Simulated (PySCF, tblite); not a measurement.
# C₄H₁₀F₃GeN: geometry, infrared bands and NMR shifts

Wanted: the infrared bands and NMR shifts of C₄H₁₀F₃GeN (`C[N](C)[Ge@@H]([CH3])[C](F)(F)F`), by calculation.

The runs use tblite 0.8.0 and PySCF 2.14.0, with density-fitted response routines of our own; the level of theory stands in each step. All values are computed, except where a source is named. Atoms are numbered from 0 throughout.

### 1 The starting structure

19 atoms, charge 0, multiplicity 1; geometry from: force field or distance geometry start.

Bonds of the start (Å): C0–N1 1.44, N1–C2 1.46, N1–Ge3 1.82, Ge3–C4 1.94, Ge3–C5 1.94, C5–F6 1.38, C5–F7 1.38, C5–F8 1.39, C0–H9 1.11, C0–H10 1.11, C0–H11 1.11, C2–H12 1.10, C2–H13 1.11, C2–H14 1.10, Ge3–H15 1.56, C4–H16 1.10, C4–H17 1.12, C4–H18 1.12.

### 2 Optimising the geometry with GFN2-xTB

What the job is given:

```
{"job": {"kind": "relax", "xc": "GFN2-xTB", "basis": "xTB"}, "charge": 0, "multiplicity": 1}
C      1.506100     1.248200     0.254400
N      1.005300     0.204200    -0.595500
C      1.926400    -0.924200    -0.630400
Ge    -0.686100    -0.391300    -0.258700
C     -1.143200    -0.594600     1.619100
C     -2.090900     0.655000    -1.103700
F     -2.259500     1.857200    -0.438200
F     -3.260000    -0.051900    -0.903700
F     -1.827300     0.848600    -2.451000
H      2.584800     1.362100     0.031400
H      1.037300     2.216000    -0.034100
H      1.441100     1.038700     1.339000
H      2.982500    -0.608000    -0.558000
H      1.718700    -1.568700     0.249600
H      1.689700    -1.497700    -1.535800
H     -0.798800    -1.820500    -0.872400
H     -0.277200    -0.583500     2.296400
H     -1.668500    -1.579800     1.726000
H     -1.890300     0.199300     1.858200
```

On the command line:

```
OMP_NUM_THREADS=1 python probes_run.py task.json out
```

One launch serves the whole session: the jobs run in the order shown.

Log:

```text
step      E/eV     max force
  0    -889.38110    2.005
  1    -889.60529    1.207
  2    -889.72926    0.847
  3    -889.77223    0.477
  4    -889.81059    0.462
  5    -889.82487    0.542
  6    -889.85338    0.419
  7    -889.87240    0.374
  8    -889.88924    0.271
  9    -889.90034    0.244
 10    -889.91087    0.238
 11    -889.92027    0.318
 12    -889.92764    0.248
 13    -889.93306    0.188
 14    -889.93838    0.172
 15    -889.94500    0.333
 16    -889.95252    0.399
 17    -889.95906    0.283
 18    -889.96419    0.158
 19    -889.96965    0.189
 20    -889.97693    0.355
 21    -889.98525    0.414
 22    -889.99276    0.284
 23    -889.99912    0.220
 24    -890.00548    0.229
 25    -890.01268    0.315
 26    -890.02049    0.306
 27    -890.02905    0.201
 28    -890.03914    0.234
 29    -890.05101    0.400
 30    -890.05463    0.500
 31    -890.07016    0.390
 32    -890.07542    0.191
 33    -890.08105    0.150
 34    -890.08335    0.178
 35    -890.08742    0.168
 36    -890.08956    0.137
 37    -890.09234    0.145
 38    -890.09530    0.152
 39    -890.09816    0.153
 40    -890.09999    0.106
 41    -890.10114    0.071
 42    -890.10200    0.067
 43    -890.10288    0.078
 44    -890.10388    0.081
 45    -890.10468    0.066
 46    -890.10536    0.071
 47    -890.10621    0.064
 48    -890.10715    0.101
 49    -890.10820    0.119
 50    -890.10916    0.089
 51    -890.10992    0.069
 52    -890.11055    0.061
 53    -890.11121    0.091
 54    -890.11192    0.103
 55    -890.11258    0.074
 56    -890.11317    0.070
 57    -890.11382    0.075
 58    -890.11464    0.094
 59    -890.11555    0.094
 60    -890.11639    0.068
 61    -890.11708    0.055
 62    -890.11773    0.083
 63    -890.11844    0.098
 64    -890.11912    0.067
 65    -890.11965    0.060
 66    -890.12009    0.070
 67    -890.12068    0.092
 68    -890.12171    0.084
 69    -890.12242    0.058
 70    -890.12287    0.040
 71    -890.12312    0.036
 72    -890.12328    0.031
 73    -890.12343    0.030
 74    -890.12359    0.028
 75    -890.12380    0.033
 76    -890.12406    0.037
 77    -890.12434    0.041
 78    -890.12460    0.048
 79    -890.12488    0.047
 80    -890.12521    0.048
 81    -890.12559    0.075
 82    -890.12600    0.055
 83    -890.12642    0.054
 84    -890.12691    0.055
 85    -890.12748    0.063
 86    -890.12823    0.070
 87    -890.12861    0.063
 88    -890.12926    0.059
 89    -890.12974    0.058
 90    -890.13132    0.111
 91    -890.13244    0.137
 92    -890.13376    0.140
 93    -890.13570    0.105
 94    -890.13720    0.100
 95    -890.13860    0.102
 96    -890.13933    0.076
 97    -890.13979    0.069
 98    -890.14017    0.048
 99    -890.14049    0.052
100    -890.14090    0.049
101    -890.14119    0.053
102    -890.14146    0.052
103    -890.14171    0.043
104    -890.14192    0.031
105    -890.14211    0.041
106    -890.14234    0.046
107    -890.14265    0.056
108    -890.14301    0.038
109    -890.14322    0.080
110    -890.14364    0.037
111    -890.14391    0.030
112    -890.14436    0.042
113    -890.14458    0.034
114    -890.14473    0.028
115    -890.14485    0.029
116    -890.14495    0.027
117    -890.14524    0.032
118    -890.14553    0.050
119    -890.14582    0.027
120    -890.14602    0.045
121    -890.14618    0.024
122    -890.14632    0.024
123    -890.14640    0.016
124    -890.14644    0.012
125    -890.14647    0.016
126    -890.14650    0.018
127    -890.14655    0.020
128    -890.14661    0.017
129    -890.14668    0.020
130    -890.14675    0.016
131    -890.14680    0.015
132    -890.14685    0.014
133    -890.14688    0.011
134    -890.14690    0.012
135    -890.14692    0.012
136    -890.14694    0.012
137    -890.14696    0.010
138    -890.14698    0.008
```

Relaxation path: (not every step is listed)

```tsv
step	energy from step 0 (eV)	largest force (eV/Å)
0	0.0000	2.0051
1	-0.2242	1.2074
2	-0.3482	0.8473
3	-0.3911	0.4772
4	-0.4295	0.4620
5	-0.4438	0.5417
6	-0.4723	0.4191
7	-0.4913	0.3736
8	-0.5081	0.2714
20	-0.5958	0.3552
32	-0.6943	0.1914
44	-0.7228	0.0813
56	-0.7321	0.0700
68	-0.7406	0.0839
80	-0.7441	0.0483
92	-0.7527	0.1396
104	-0.7608	0.0306
116	-0.7639	0.0267
128	-0.7655	0.0174
133	-0.7658	0.0110
134	-0.7658	0.0116
135	-0.7658	0.0118
136	-0.7658	0.0120
137	-0.7659	0.0105
138	-0.7659	0.0077
```

Distances of close pairs at the start and the end, largest changes first:

```tsv
bond	before (Å)	after (Å)	change (Å)
Ge3–C5	1.945	2.023	+0.079
Ge3–H15	1.559	1.509	-0.051
Ge3–C4	1.943	1.990	+0.046
C5–F8	1.386	1.341	-0.046
C4–H17	1.122	1.086	-0.036
C5–F6	1.384	1.349	-0.035
C5–F7	1.381	1.351	-0.030
C4–H18	1.116	1.089	-0.027
```

The next job starts from the end point, and lists it.

### 3 Harmonic vibrations with GFN2-xTB

What the job is given:

```
{"job": {"kind": "ir", "xc": "GFN2-xTB", "basis": "xTB"}, "charge": 0, "multiplicity": 1}
C      1.381050     1.278213     0.103037
N      0.985496    -0.000668    -0.455123
C      2.103216    -0.917559    -0.548418
Ge    -0.702076    -0.632252    -0.151052
C     -1.395367    -0.762051     1.709287
C     -1.911565     0.720672    -1.045911
F     -2.007723     1.884891    -0.370754
F     -3.170801     0.237067    -1.122547
F     -1.551209     1.037793    -2.297782
H      2.141562     1.732098    -0.536744
H      0.522131     1.946731     0.142777
H      1.798378     1.179724     1.113188
H      2.861865    -0.495015    -1.211207
H      2.568400    -1.111024     0.425696
H      1.761297    -1.862334    -0.968032
H     -0.806991    -1.891610    -0.975666
H     -0.855300    -1.513357     2.277510
H     -2.449617    -1.022517     1.699000
H     -1.282549     0.200449     2.205280
```

Log:

```text
mode    cm-1     km/mol
  1      13.6      0.12
  2      41.5      0.05
  3      75.2      1.16
  4      99.2      2.40
  5     105.2      1.60
  6     113.3      0.05
  7     179.4      4.95
  8     189.5      0.88
  9     218.9      0.04
 10     221.2      3.20
 11     258.4     10.33
 12     279.0     13.08
 13     309.4     50.04
 14     329.4      9.40
 15     453.0      8.68
 16     460.9      2.39
 17     521.0     13.61
 18     553.8     44.87
 19     604.0    121.58
 20     635.7      7.36
 21     655.3     78.48
 22     771.0    121.91
 23     794.7     92.89
 24     974.1     60.57
 25    1008.0    241.28
 26    1032.5    210.01
 27    1052.7      1.94
 28    1089.1      0.89
 29    1110.5    119.28
 30    1127.9      2.03
 31    1187.9     41.86
 32    1238.3     16.13
 33    1304.2      5.68
 34    1415.1      0.29
 35    1425.0      1.29
 36    1436.7      2.74
 37    1441.1      1.37
 38    1469.5      1.70
 39    1476.9      9.85
 40    1497.2      9.33
 41    1504.8      1.88
 42    1947.5    338.83
 43    2885.7     57.82
 44    2891.9     73.73
 45    2962.1     10.51
 46    2964.4     90.26
 47    2999.9      5.71
 48    3005.2     34.78
 49    3009.7     23.06
 50    3028.1      3.68
 51    3032.0     14.59
```

Which atoms move in the most intense modes:

```tsv
cm⁻¹	km/mol	atoms
604	121.6	H15 79 %
771	121.9	H17 41 %, H16 32 %, C4 17 %
795	92.9	H18 38 %, H16 20 %, C4 16 %, H15 15 %
1008	241.3	C5 70 %, F7 18 %, F6 11 %
1032	210.0	C5 71 %, F8 14 %, F6 10 %
1110	119.3	C5 67 %, F8 15 %
1948	338.8	H15 99 %
2964	90.3	H9 58 %, H12 32 %
```

### 4 NMR shieldings: PBE0/pcSseg-1

The job, as its differences from that of step 3:

```diff
@@ -1,2 +1,2 @@
-{"job": {"kind": "ir", "xc": "GFN2-xTB", "basis": "xTB"}, "charge": 0, "multiplicity": 1}
+{"job": {"kind": "nmr", "xc": "PBE0", "basis": "pcSseg-1"}, "charge": 0, "multiplicity": 1}
 C      1.381050     1.278213     0.103037
```

Level: GIAO PBE0/pcSseg-1 NMR shielding, non-relativistic, gas phase.

Log:

```text
coarse grid: 73880 points
cycle   1  E = -2588.4790830396  dE =  2.962e-01  |g| = 1.234e+00  |ddm| = 3.849e+00
cycle   2  E = -2588.2822014933  dE =  1.969e-01  |g| = 1.638e+00  |ddm| = 1.512e+00
cycle   3  E = -2588.6643379150  dE = -3.821e-01  |g| = 1.613e-01  |ddm| = 9.822e-01
cycle   4  E = -2588.6679346228  dE = -3.597e-03  |g| = 7.019e-02  |ddm| = 1.292e-01
cycle   5  E = -2588.6686554975  dE = -7.209e-04  |g| = 1.593e-02  |ddm| = 5.966e-02
cycle   6  E = -2588.6687078828  dE = -5.239e-05  |g| = 5.218e-03  |ddm| = 1.766e-02
cycle   7  E = -2588.6687122006  dE = -4.318e-06  |g| = 8.714e-04  |ddm| = 4.112e-03
final grid: 157400 points
cycle   8  E = -2588.6686814024  dE = -5.857e-08  |g| = 1.021e-03  |ddm| = 2.465e-03
cycle   9  E = -2588.6686812311  dE =  1.713e-07  |g| = 1.458e-03  |ddm| = 1.797e-03
cycle  10  E = -2588.6686815953  dE = -3.642e-07  |g| = 1.398e-04  |ddm| = 1.040e-03
cycle  11  E = -2588.6686815998  dE = -4.481e-09  |g| = 3.871e-05  |ddm| = 1.746e-04
cycle  12  E = -2588.6686816000  dE = -2.574e-10  |g| = 2.253e-06  |ddm| = 2.625e-05
converged SCF energy = -2588.6686816000

GIAO shielding tensors (ppm)
atom      isotropic    diamagn.    paramagn.     s11        s22        s33       span
  0 C      144.732     247.304    -102.571    120.610    128.813    184.774     64.164
  1 N      240.730     330.330     -89.600    208.004    244.616    269.569     61.565
  2 C      142.073     244.761    -102.688    118.828    121.790    185.601     66.774
  3 Ge    1344.381    2757.632   -1413.251   1195.148   1367.255   1470.740    275.592
  4 C      191.091     252.529     -61.439    184.057    192.498    196.717     12.660
  5 C       47.149     252.335    -205.186     40.521     43.639     57.286     16.765
  6 F      246.886     476.916    -230.030    150.141    254.785    335.732    185.591
  7 F      246.041     473.917    -227.876    147.651    255.605    334.868    187.217
  8 F      245.813     475.433    -229.620    150.740    257.533    329.168    178.428
  9 H       29.109      30.344      -1.235     24.828     26.046     36.455     11.628
 10 H       28.555      32.210      -3.655     22.620     29.086     33.958     11.337
 11 H       29.258      31.236      -1.977     24.479     27.127     36.169     11.690
 12 H       28.966      29.152      -0.186     24.097     26.233     36.569     12.472
 13 H       29.173      29.795      -0.623     24.018     27.123     36.378     12.361
 14 H       28.844      30.231      -1.387     23.752     27.117     35.664     11.912
 15 H       26.952      30.223      -3.270     20.761     22.227     37.869     17.109
 16 H       31.338      30.523       0.814     26.034     28.356     39.624     13.590
 17 H       31.237      29.089       2.147     25.605     28.650     39.455     13.850
 18 H       30.892      31.476      -0.584     25.992     28.937     37.747     11.754
```

Run time: 52 s. Hardware: 1 thread of Arm Neoverse V2, shared host; peak memory 1.1 GiB.

Shifts follow as δ = σ(reference) − σ, with reference shieldings (ppm) from runs at the same level and on the same kind of geometry: ¹H TMS 31.72, ¹³C TMS 186.9, ¹⁹F CFCl3 170.9, ¹⁵N NH3 267.7, ⁷³Ge GeMe4 1331. The references are single molecules in the gas phase, so shifts against H2O, NH3, PH3, H3PO4 or CFCl3 are not on the usual liquid scales and can be off by tens of ppm. Atoms listed in one row are averaged.

```tsv
atoms	environment	σ (ppm)	δ (ppm)
C5	CF3 carbon	47.1	139.8
C0, C2	methyl carbon bonded to N	143.4	43.5
C4	methyl carbon bonded to Ge	191.1	-4.2
H15	hydrogen on a germanium bonded to 2 C, N	26.95	4.76
H9, H10, H11, H12, H13, H14	hydrogen on a methyl carbon bonded to N	28.98	2.73
H16, H17, H18	hydrogen on a methyl carbon bonded to Ge	31.16	0.56
N1	nitrogen bonded to 2 C, Ge	240.7	27.0
Ge3	germanium bonded to 2 C, N, H	1344	-13
F6, F7, F8	fluorine of a CF3 group	246.2	-75.3
```

The run also stored atomic charges by several schemes (e):

```tsv
atoms	Mulliken	IAO	Hirshfeld	ESP fit
C0, C2	-0.07	-0.30	-0.08	-0.33
N1	-0.87	-0.46	-0.18	-0.29
Ge3	0.74	0.85	0.40	0.56
C4	-0.54	-0.69	-0.20	-0.48
C5	0.54	0.56	0.17	0.31
F6, F7, F8	-0.28	-0.29	-0.11	-0.17
```

Mayer bond orders: C0–N1 0.95, N1–C2 0.97, N1–Ge3 0.88, Ge3–C4 1.00, Ge3–C5 0.78, C5–F6 0.94, C5–F7 0.94, C5–F8 0.97.

### 5 Summary of results

| quantity | value |
| --- | --- |
| strongest single infrared mode (GFN2-xTB) | 1948 cm⁻¹, 339 km/mol |
| zero-point energy (GFN2-xTB) | 84.9 kcal/mol |
| ¹³C shifts against TMS (PBE0/pcSseg-1, means over atoms taken as alike) | 139.8, 43.5, -4.2 ppm |
| ¹H shifts against TMS (PBE0/pcSseg-1, means over atoms taken as alike) | 4.76, 2.73, 0.56 ppm |
| ¹⁵N shifts against NH3 (PBE0/pcSseg-1) | 27.0 ppm |
| ⁷³Ge shifts against GeMe4 (PBE0/pcSseg-1) | -13 ppm |
| ¹⁹F shifts against CFCl3 (PBE0/pcSseg-1, means over atoms taken as alike) | -75.3 ppm |

**Reading.** The optimisation took 138 steps and gained 0.766 eV; among the close pairs (by a distance rule), Ge3–C5 changed most, from 1.945 to 2.023 Å. No mode is imaginary among the 51: a minimum at this level. The strongest single mode, at 1948 cm⁻¹, moves mainly H15. GFN2-xTB is a fitted tight-binding method: band positions and strengths are rough. Its intensities can rank the bands wrongly. At PBE0/pcSseg-1: The largest span, 276 ppm, is at Ge3, where the paramagnetic term is -1413 ppm. Spin-orbit coupling is left out, which matters for shieldings and couplings at and beside the heavy atoms.
